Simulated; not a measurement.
# Ti3P2: the cost of one run

Method: DFT PBE, scalar-relativistic, plane waves, PAW.

## Step 1: The structure to begin with

It takes space group Pm-3m (No. 221, cubic). Conventional cell: a = 4.631 Å, b = 4.631 Å, c = 4.631 Å, α = 90.00°, β = 90.00°, γ = 90.00°. Ti (site symmetry 4/mmm) has 6 P at 2.32 to 3.27 Å and 8 Ti at 3.27 Å as nearest neighbours. Around P (site symmetry m-3m) lie 12 Ti at 3.27 Å. P (site symmetry m-3m) is surrounded by 6 Ti at 2.32 Å.

Coordinates:

```xyz
5
Lattice="4.6309 0.0000 0.0000 0.0000 4.6309 0.0000 0.0000 0.0000 4.6309" Properties=species:S:1:pos:R:3 pbc="T T T"
Ti    0.0000    2.3154    2.3154
Ti    2.3154    0.0000    2.3154
Ti    2.3154    2.3154    0.0000
P     0.0000    0.0000    0.0000
P     2.3154    2.3154    2.3154
```

A structure generator made this guess: random cell by space group and Wyckoff sites (Pm-3m, No. 221). Its size is a rough estimate.

## Step 2: Probe: one point on a coarse mesh

input.yaml reads:

```yaml
crystal:
  lattice:
    - [4.63086081, 0.0, 0.0]
    - [0.0, 4.63086081, 0.0]
    - [0.0, 0.0, 4.63086081]
  atoms:
    - { symbol: Ti, position: [0.0, 0.5, 0.5] }
    - { symbol: Ti, position: [0.5, 0.0, 0.5] }
    - { symbol: Ti, position: [0.5, 0.5, 0.0] }
    - { symbol: P, position: [0.0, 0.0, 0.0] }
    - { symbol: P, position: [0.5, 0.5, 0.5] }
basis:
  ecutwfc: 420
kpoints:
  mp_grid: { grid: [4, 4, 4] }
hamiltonian:
  xc: pbe
scf:
  occupations: { method: gaussian, width: 0.1 }
  lower_state_search: "off"
output:
  forces: true
  stress: true
  eigenvalues: true
```

Started as:

```
dft run input.yaml --threads 1 --pin off --max-ram 2048MiB --backend cpu --events-out ev --progress --plain --runs-dir out
```

**Question.** How long does this run take on 1 thread of Arm Neoverse V1, shared host, and how much memory does it need?

About 2.3 s, with a peak of 0.33 GiB.
